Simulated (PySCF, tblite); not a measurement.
# C₇H₁₃P: infrared bands, NMR shifts and electronic excitations in gas and solvents

Aim: compute the infrared bands, NMR shifts and electronic excitations of C₇H₁₃P (`C=C[C@@H]1CP1C(C)C`), and see what a dielectric continuum does where one was used.

Programs: tblite 0.8.0 and PySCF 2.14.0, with density-fitted response routines of our own. Each step states its level of theory. These are calculated values for one molecule, in the gas phase or a continuum, unless marked as measured. Atoms count from 0, in the outputs and in this text.

**1. The starting structure**

21 atoms, charge 0, multiplicity 1; geometry from: force field or distance geometry start.

Bonds of the start (Å): C0–C1 1.35, C1–C2 1.45, C2–C3 1.51, C3–P4 1.84, P4–C5 1.88, C5–C6 1.52, C5–C7 1.52, P4–C2 1.86, C0–H8 1.08, C0–H9 1.08, C1–H10 1.10, C2–H11 1.09, C3–H12 1.09, C3–H13 1.07, C5–H14 1.10, C6–H15 1.11, C6–H16 1.10, C6–H17 1.10, C7–H18 1.10, C7–H19 1.09, C7–H20 1.10.

**2. Geometry optimisation with GFN2-xTB**

The job: settings as JSON, then the geometry in Å.

```
{"job": {"kind": "relax", "xc": "GFN2-xTB", "basis": "xTB"}, "charge": 0, "multiplicity": 1}
C      3.689300     0.169600     1.064800
C      2.430100    -0.311600     1.126300
C      1.326700     0.068100     0.274000
C      0.750100     1.462100     0.382600
P     -0.339500     0.165700     1.093400
C     -1.440900    -0.176200    -0.390000
C     -1.703300    -1.673200    -0.505000
C     -2.744200     0.596900    -0.241100
H      3.954300     0.926800     0.337900
H      4.449800    -0.178400     1.746300
H      2.234300    -1.084200     1.883800
H      1.326600    -0.395200    -0.708000
H      1.184000     2.135100     1.125300
H      0.426300     1.958000    -0.513000
H     -0.950700     0.164300    -1.309000
H     -2.214700    -2.067600     0.399600
H     -0.771500    -2.235900    -0.626700
H     -2.340400    -1.893800    -1.368500
H     -3.303100     0.297200     0.659500
H     -2.570800     1.674300    -0.182000
H     -3.401300     0.414800    -1.105500
```

Started as:

```bash
$ OMP_NUM_THREADS=1 python probes_run.py task.json out
```

This one command runs all jobs of the session in turn.

Output:

```text
step      E/eV     max force
  0    -654.89533    2.682
  1    -654.95000    1.723
  2    -654.97458    0.314
  3    -654.97928    0.162
  4    -654.98371    0.183
  5    -654.98743    0.200
  6    -654.98969    0.132
  7    -654.99106    0.085
  8    -654.99192    0.086
  9    -654.99277    0.081
 10    -654.99360    0.068
 11    -654.99441    0.077
 12    -654.99521    0.091
 13    -654.99605    0.089
 14    -654.99687    0.058
 15    -654.99758    0.057
 16    -654.99822    0.059
 17    -654.99893    0.075
 18    -654.99970    0.075
 19    -655.00042    0.053
 20    -655.00099    0.046
 21    -655.00142    0.046
 22    -655.00179    0.040
 23    -655.00215    0.041
 24    -655.00255    0.072
 25    -655.00300    0.082
 26    -655.00346    0.061
 27    -655.00389    0.059
 28    -655.00433    0.059
 29    -655.00483    0.069
 30    -655.00540    0.076
 31    -655.00590    0.051
 32    -655.00625    0.031
 33    -655.00652    0.035
 34    -655.00679    0.046
 35    -655.00710    0.047
 36    -655.00741    0.038
 37    -655.00773    0.041
 38    -655.00812    0.044
 39    -655.00863    0.054
 40    -655.00917    0.057
 41    -655.00967    0.046
 42    -655.01015    0.054
 43    -655.01074    0.066
 44    -655.01153    0.077
 45    -655.01243    0.076
 46    -655.01327    0.064
 47    -655.01410    0.053
 48    -655.01517    0.076
 49    -655.01673    0.129
 50    -655.01848    0.186
 51    -655.01914    0.240
 52    -655.02218    0.109
 53    -655.02426    0.101
 54    -655.02786    0.131
 55    -655.03052    0.187
 56    -655.03317    0.135
 57    -655.03672    0.109
 58    -655.04005    0.133
 59    -655.04372    0.250
 60    -655.04050    0.402
 61    -655.04910    0.138
 62    -655.05116    0.102
 63    -655.05520    0.206
 64    -655.05682    0.196
 65    -655.06005    0.094
 66    -655.06176    0.117
 67    -655.06365    0.139
 68    -655.06635    0.154
 69    -655.07085    0.187
 70    -655.07307    0.170
 71    -655.07502    0.120
 72    -655.07648    0.117
 73    -655.07767    0.084
 74    -655.07866    0.087
 75    -655.08033    0.108
 76    -655.08215    0.118
 77    -655.08393    0.125
 78    -655.08510    0.069
 79    -655.08585    0.090
 80    -655.08643    0.113
 81    -655.08731    0.092
 82    -655.08870    0.054
 83    -655.08961    0.066
 84    -655.09071    0.076
 85    -655.09202    0.121
 86    -655.09394    0.122
 87    -655.09602    0.113
 88    -655.09760    0.085
 89    -655.09903    0.094
 90    -655.10090    0.112
 91    -655.10259    0.212
 92    -655.10075    0.382
 93    -655.10646    0.107
 94    -655.10794    0.059
 95    -655.11006    0.195
 96    -655.11120    0.073
 97    -655.11222    0.052
 98    -655.11332    0.063
 99    -655.11374    0.068
100    -655.11433    0.066
101    -655.11536    0.066
102    -655.11616    0.061
103    -655.11684    0.051
104    -655.11736    0.064
105    -655.11783    0.048
106    -655.11824    0.051
107    -655.11861    0.035
108    -655.11888    0.042
109    -655.11910    0.039
110    -655.11935    0.048
111    -655.11969    0.042
112    -655.12010    0.053
113    -655.12058    0.053
114    -655.12106    0.067
115    -655.12176    0.068
116    -655.12263    0.070
117    -655.12417    0.075
118    -655.12540    0.068
119    -655.12654    0.093
120    -655.12539    0.219
121    -655.12807    0.071
122    -655.12885    0.056
123    -655.13088    0.066
124    -655.13131    0.060
125    -655.13305    0.070
126    -655.13399    0.089
127    -655.13453    0.057
128    -655.13486    0.041
129    -655.13525    0.036
130    -655.13545    0.044
131    -655.13571    0.039
132    -655.13585    0.024
133    -655.13595    0.019
134    -655.13604    0.019
135    -655.13611    0.018
136    -655.13614    0.018
137    -655.13617    0.018
138    -655.13620    0.022
139    -655.13624    0.025
140    -655.13627    0.020
141    -655.13630    0.011
142    -655.13631    0.009
```

The steps of the relaxation: (not every step is listed)

| step | energy from step 0 (eV) | largest force (eV/Å) |
| --- | --- | --- |
| 0 | 0.0000 | 2.6818 |
| 1 | -0.0547 | 1.7228 |
| 2 | -0.0793 | 0.3139 |
| 3 | -0.0840 | 0.1619 |
| 4 | -0.0884 | 0.1834 |
| 5 | -0.0921 | 0.1996 |
| 6 | -0.0944 | 0.1320 |
| 7 | -0.0957 | 0.0851 |
| 8 | -0.0966 | 0.0863 |
| 20 | -0.1057 | 0.0465 |
| 32 | -0.1109 | 0.0312 |
| 44 | -0.1162 | 0.0772 |
| 56 | -0.1378 | 0.1347 |
| 68 | -0.1710 | 0.1545 |
| 80 | -0.1911 | 0.1129 |
| 92 | -0.2054 | 0.3824 |
| 104 | -0.2220 | 0.0640 |
| 116 | -0.2273 | 0.0703 |
| 128 | -0.2395 | 0.0410 |
| 137 | -0.2408 | 0.0180 |
| 138 | -0.2409 | 0.0221 |
| 139 | -0.2409 | 0.0249 |
| 140 | -0.2409 | 0.0197 |
| 141 | -0.2410 | 0.0114 |
| 142 | -0.2410 | 0.0086 |

Close pairs (by a distance rule), those that changed most:

| bond | before (Å) | after (Å) | change (Å) |
| --- | --- | --- | --- |
| C0–C1 | 1.349 | 1.324 | -0.025 |
| C1–C2 | 1.445 | 1.470 | +0.025 |
| C6–H15 | 1.111 | 1.089 | -0.023 |
| C1–H10 | 1.100 | 1.083 | -0.017 |
| C7–H18 | 1.101 | 1.089 | -0.013 |
| C7–H20 | 1.101 | 1.089 | -0.012 |
| C2–P4 | 1.859 | 1.870 | +0.011 |
| C3–H12 | 1.092 | 1.082 | -0.010 |

The next job starts from the end point, and lists it.

**3. Harmonic vibrations with GFN2-xTB**

The job: settings as JSON, then the geometry in Å.

```
{"job": {"kind": "ir", "xc": "GFN2-xTB", "basis": "xTB"}, "charge": 0, "multiplicity": 1}
C      3.089597     0.191448     1.744287
C      2.689891    -0.363486     0.610272
C      1.438850    -0.039636    -0.089485
C      0.938755     1.387674    -0.126086
P     -0.100673     0.294288     0.918562
C     -1.407833    -0.189070    -0.354283
C     -1.779964    -1.657358    -0.174428
C     -2.627049     0.711433    -0.177903
H      2.487979     0.925946     2.255657
H      4.022570    -0.072891     2.209956
H      3.301269    -1.120408     0.135103
H      1.277481    -0.616109    -0.995786
H      1.545043     2.120517     0.389834
H      0.532347     1.749176    -1.062494
H     -0.995096    -0.040749    -1.359636
H     -2.176111    -1.827520     0.825224
H     -0.909062    -2.297130    -0.309657
H     -2.539234    -1.948843    -0.898945
H     -3.059426     0.575474     0.811952
H     -2.349926     1.758833    -0.287352
H     -3.388327     0.475354    -0.920156
```

Output:

```text
mode    cm-1     km/mol
  1      46.0      0.36
  2      73.3      0.34
  3      98.2      0.00
  4     171.9      0.71
  5     202.6      0.01
  6     207.0      0.16
  7     231.7      0.31
  8     262.3      0.10
  9     303.1      0.06
 10     338.5      0.15
 11     417.3      0.81
 12     521.5      1.02
 13     600.6      4.23
 14     645.7     20.10
 15     710.4      1.03
 16     711.9     11.98
 17     825.7     12.83
 18     870.6      3.59
 19     874.5      8.92
 20     929.7      5.61
 21     936.9      2.11
 22     946.1      7.71
 23     982.3      0.03
 24    1004.8      9.42
 25    1005.6     11.59
 26    1027.4     10.68
 27    1051.9      1.01
 28    1071.7      1.11
 29    1131.7      0.78
 30    1155.4     15.44
 31    1167.8     10.75
 32    1243.9     15.99
 33    1289.7      2.37
 34    1295.5      0.97
 35    1316.3     11.97
 36    1400.9      4.17
 37    1406.4      3.64
 38    1416.8      3.56
 39    1419.0      0.56
 40    1490.3      0.01
 41    1494.3      1.48
 42    1500.5      4.05
 43    1502.6      3.11
 44    1688.6     29.04
 45    2892.8     27.87
 46    2999.3     11.45
 47    3007.3      0.53
 48    3011.7    102.34
 49    3014.8     22.27
 50    3017.3     24.52
 51    3025.1     16.66
 52    3026.5     29.37
 53    3034.3     12.65
 54    3047.6     44.25
 55    3060.6     14.47
 56    3093.3     28.27
 57    3131.9     52.60
```

The strongest bands and the atoms that carry them (share of the mass-weighted mode):

| cm⁻¹ | km/mol | atoms |
| --- | --- | --- |
| 1689 | 29.0 | C1 50 %, C0 41 % |
| 2893 | 27.9 | H14 93 % |
| 3012 | 102.3 | H20 45 %, H17 38 % |
| 3017 | 24.5 | H19 44 %, H16 37 % |
| 3026 | 29.4 | H18 41 %, H15 38 % |
| 3048 | 44.2 | H10 90 % |
| 3093 | 28.3 | H8 81 %, H9 12 % |
| 3132 | 52.6 | H9 80 %, H8 10 % |

**4. Geometry optimisation at PBE0-D3(BJ)/def2-SVP**

The job: settings as JSON, then the geometry in Å.

```
{"job": {"xc": "PBE0", "basis": "def2-SVP", "d3": "d3bj", "grid": 1, "shake": 0.01, "kind": "geom"}, "charge": 0, "multiplicity": 1}
C      3.110010     0.165890     1.748470
C      2.684210    -0.368010     0.608120
C      1.418650    -0.041960    -0.098140
C      0.971980     1.389930    -0.129610
P     -0.103490     0.287610     0.908010
C     -1.411740    -0.184250    -0.356670
C     -1.770390    -1.659360    -0.174190
C     -2.611590     0.716880    -0.182960
H      2.486150     0.931350     2.275010
H      4.019870    -0.075330     2.219980
H      3.292400    -1.123330     0.143930
H      1.283280    -0.615190    -0.989080
H      1.516760     2.130730     0.380240
H      0.515660     1.751940    -1.055490
H     -0.999540    -0.051510    -1.359370
H     -2.176640    -1.813460     0.832700
H     -0.907120    -2.286010    -0.311710
H     -2.548490    -1.943000    -0.893120
H     -3.061570     0.567650     0.814240
H     -2.374860     1.765730    -0.282440
H     -3.404720     0.475970    -0.929800
```

Output:

```text
step   0  E = -615.12284944  max force = 0.035404
step   1  E = -615.12932338  max force = 0.008393
step   2  E = -615.12977820  max force = 0.001714
step   3  E = -615.12991342  max force = 0.002424
step   4  E = -615.13013939  max force = 0.004649
step   5  E = -615.13079691  max force = 0.009556
step   6  E = -615.13118173  max force = 0.006750
step   7  E = -615.13142613  max force = 0.001609
step   8  E = -615.13147755  max force = 0.000554
step   9  E = -615.13148711  max force = 0.000280
optimisation converged
```

It took 2.6 min on 1 thread of Arm Neoverse V2, shared host; peak memory 0.74 GiB.

The steps of the relaxation:

| step | energy from step 0 (eV) | largest force component (eV/Å) |
| --- | --- | --- |
| 0 | 0.0000 | 1.8205 |
| 1 | -0.1762 | 0.4316 |
| 2 | -0.1885 | 0.0881 |
| 3 | -0.1922 | 0.1246 |
| 4 | -0.1984 | 0.2391 |
| 5 | -0.2163 | 0.4914 |
| 6 | -0.2267 | 0.3471 |
| 7 | -0.2334 | 0.0827 |
| 8 | -0.2348 | 0.0285 |
| 9 | -0.2350 | 0.0144 |

Distances of close pairs at the start and the end, largest changes first:

| bond | before (Å) | after (Å) | change (Å) |
| --- | --- | --- | --- |
| C3–H12 | 1.051 | 1.094 | +0.043 |
| C0–H9 | 1.053 | 1.092 | +0.040 |
| C2–H11 | 1.068 | 1.097 | +0.029 |
| C0–H8 | 1.119 | 1.094 | -0.025 |
| C6–H16 | 1.076 | 1.101 | +0.025 |
| C2–P4 | 1.854 | 1.877 | +0.023 |
| C1–H10 | 1.075 | 1.096 | +0.021 |
| C7–H19 | 1.080 | 1.101 | +0.021 |

The final coordinates are the input of the step that follows.

| at the end point | value |
| --- | --- |
| point group (found at 0.08 Å tolerance) | C1 |
| rotational constants (GHz, main isotopes) | 3.957, 0.914, 0.825 |
| dipole moment (D) | 1.50 |

**5. Nuclear shieldings: PBE0/pcSseg-1**

The job: settings as JSON, then the geometry in Å.

```
{"job": {"kind": "nmr", "xc": "PBE0", "basis": "pcSseg-1"}, "charge": 0, "multiplicity": 1}
C      3.383130     0.541493     1.534410
C      2.611706    -0.293649     0.832672
C      1.401354     0.056385     0.060365
C      0.802592     1.424458     0.089107
P     -0.228262     0.174115     0.983715
C     -1.426982    -0.300925    -0.381902
C     -1.746518    -1.788370    -0.291801
C     -2.679642     0.562104    -0.281332
H      3.188275     1.616701     1.579308
H      4.244781     0.173251     2.095935
H      2.864831    -1.360471     0.824610
H      1.308463    -0.486082    -0.888454
H      1.282859     2.182571     0.714969
H      0.407060     1.824176    -0.849985
H     -0.929588    -0.098348    -1.346796
H     -2.211083    -2.037549     0.676517
H     -0.841073    -2.406136    -0.394786
H     -2.451969    -2.087539    -1.084323
H     -3.169683     0.440275     0.698855
H     -2.448286     1.631068    -0.406729
H     -3.413507     0.281437    -1.054739
```

Method: GIAO PBE0/pcSseg-1 NMR shielding, non-relativistic, gas phase.

Output:

```text
coarse grid: 17288 points
cycle   1  E = -615.2596899551  dE =  7.496e-01  |g| = 4.388e-01  |ddm| = 4.081e+00
cycle   2  E = -615.2495662033  dE =  1.012e-02  |g| = 4.890e-01  |ddm| = 8.165e-01
cycle   3  E = -615.3125125104  dE = -6.295e-02  |g| = 4.883e-02  |ddm| = 4.716e-01
cycle   4  E = -615.3129693130  dE = -4.568e-04  |g| = 3.067e-02  |ddm| = 1.190e-01
cycle   5  E = -615.3132180599  dE = -2.487e-04  |g| = 5.351e-03  |ddm| = 3.915e-02
cycle   6  E = -615.3132237410  dE = -5.681e-06  |g| = 2.661e-03  |ddm| = 8.127e-03
final grid: 160224 points
cycle   7  E = -615.3634691006  dE = -4.840e-05  |g| = 1.082e-02  |ddm| = 4.465e-02
cycle   8  E = -615.3634500538  dE =  1.905e-05  |g| = 1.385e-02  |ddm| = 2.299e-02
cycle   9  E = -615.3635000702  dE = -5.002e-05  |g| = 8.623e-04  |ddm| = 1.389e-02
cycle  10  E = -615.3635002507  dE = -1.805e-07  |g| = 2.483e-04  |ddm| = 1.326e-03
cycle  11  E = -615.3635002648  dE = -1.405e-08  |g| = 8.197e-05  |ddm| = 3.039e-04
cycle  12  E = -615.3635002663  dE = -1.591e-09  |g| = 3.458e-05  |ddm| = 1.428e-04
cycle  13  E = -615.3635002667  dE = -3.038e-10  |g| = 6.369e-06  |ddm| = 3.258e-05
converged SCF energy = -615.3635002667

GIAO shielding tensors (ppm)
atom      isotropic    diamagn.    paramagn.     s11        s22        s33       span
  0 C       68.028     253.821    -185.793    -45.297     80.692    168.689    213.987
  1 C       38.217     251.962    -213.744    -83.799     42.559    155.892    239.692
  2 C      155.843     259.303    -103.460    114.886    156.283    196.361     81.475
  3 C      171.816     258.764     -86.948    142.062    179.054    194.334     52.272
  4 P      512.825     969.194    -456.369    243.010    369.446    926.019    683.009
  5 C      145.296     253.799    -108.503    120.391    146.352    169.146     48.755
  6 C      161.619     247.059     -85.440    144.390    155.660    184.807     40.417
  7 C      162.643     246.437     -83.795    145.845    156.494    185.589     39.744
  8 H       26.403      31.725      -5.322     22.771     24.018     32.421      9.651
  9 H       26.234      26.580      -0.345     23.632     24.762     30.310      6.678
 10 H       24.740      29.999      -5.259     22.242     23.453     28.525      6.283
 11 H       29.556      35.133      -5.577     23.296     28.813     36.558     13.262
 12 H       29.824      34.179      -4.355     23.849     26.196     39.427     15.579
 13 H       30.342      33.807      -3.465     24.587     27.649     38.790     14.202
 14 H       31.294      35.934      -4.640     27.926     31.547     34.409      6.482
 15 H       30.257      30.356      -0.099     26.961     28.065     35.745      8.784
 16 H       30.015      31.206      -1.191     24.527     29.585     35.932     11.405
 17 H       30.194      29.416       0.778     25.509     27.204     37.868     12.358
 18 H       30.375      29.835       0.540     26.878     28.269     35.977      9.099
 19 H       30.132      30.203      -0.071     24.606     29.558     36.234     11.629
 20 H       30.263      28.841       1.422     25.517     27.320     37.952     12.435
```

It took 33 s on 1 thread of Arm Neoverse V2, shared host; peak memory 0.89 GiB.

Shifts follow as δ = σ(reference) − σ, with reference shieldings (ppm) from runs at the same level and on the same kind of geometry: 1H TMS 31.27, 13C TMS 184.4, 31P H3PO4 310.1. The references are single molecules in the gas phase, so shifts against H2O, NH3, PH3, H3PO4 or CFCl3 are not on the usual liquid scales and can be off by tens of ppm. Atoms listed in one row are averaged.

| atoms | environment | σ (ppm) | δ (ppm) | δ scaled to CDCl3 |
| --- | --- | --- | --- | --- |
| C1 | alkene CH | 38.2 | 146.2 | 141.4 |
| C0 | terminal =CH2 carbon | 68.0 | 116.4 | 112.5 |
| C5 | sp3 CH bonded to P | 145.3 | 39.1 | 37.5 |
| C2 | three-membered-ring carbon | 155.8 | 28.6 | 27.2 |
| C6 | methyl carbon | 161.6 | 22.8 | 21.6 |
| C7 | methyl carbon | 162.6 | 21.8 | 20.6 |
| C3 | three-membered-ring carbon | 171.8 | 12.6 | 11.7 |
| H10 | hydrogen on an alkene CH | 24.74 | 6.53 | 6.40 |
| H9 | hydrogen on a terminal =CH2 carbon | 26.23 | 5.03 | 4.99 |
| H8 | hydrogen on a terminal =CH2 carbon | 26.40 | 4.86 | 4.83 |
| H11 | hydrogen on a three-membered-ring carbon | 29.56 | 1.71 | 1.84 |
| H12 | hydrogen on a three-membered-ring carbon | 29.82 | 1.44 | 1.58 |
| H15, H16, H17 | hydrogen on a methyl carbon | 30.16 | 1.11 | 1.27 |
| H18, H19, H20 | hydrogen on a methyl carbon | 30.26 | 1.01 | 1.17 |
| H13 | hydrogen on a three-membered-ring carbon | 30.34 | 0.93 | 1.09 |
| H14 | hydrogen on an sp3 CH bonded to P | 31.29 | -0.03 | 0.19 |
| P4 | phosphorus bonded to 3 C, in a 3-membered ring | 512.8 | -202.7 | – |

The scaled column applies a straight-line fit of computed shieldings to shifts measured in CDCl3 (root-mean-square error 0.21 ppm for H, 2.0 ppm for C).

The run also stored atomic charges by several schemes (e):

| atoms | Mulliken | IAO | Hirshfeld | ESP fit |
| --- | --- | --- | --- | --- |
| C0 | -0.17 | -0.33 | -0.11 | -0.40 |
| C1 | -0.14 | -0.13 | -0.05 | -0.20 |
| C2 | -0.41 | -0.26 | -0.07 | 0.05 |
| C3 | -0.31 | -0.42 | -0.12 | -0.34 |
| P4 | 0.37 | 0.38 | 0.12 | -0.20 |
| C5 | -0.58 | -0.25 | -0.06 | 0.52 |
| C6 | -0.22 | -0.41 | -0.12 | -0.65 |
| C7 | -0.22 | -0.41 | -0.12 | -0.60 |

Mayer bond orders: C0–C1 1.96, C1–C2 1.06, C2–C3 0.96, C3–P4 0.92, P4–C5 0.91, C5–C6 1.02, C5–C7 1.02, P4–C2 0.86.

Ring of atoms C2, C3, P4: NICS(0) -38.0, NICS(1) -9.5, NICS(1)zz -23.0 ppm (means of both faces).

In rings of three or four atoms NICS is ruled by the nearby σ bonds, so it says little on aromaticity.

(Continued in part 2 of 2.)
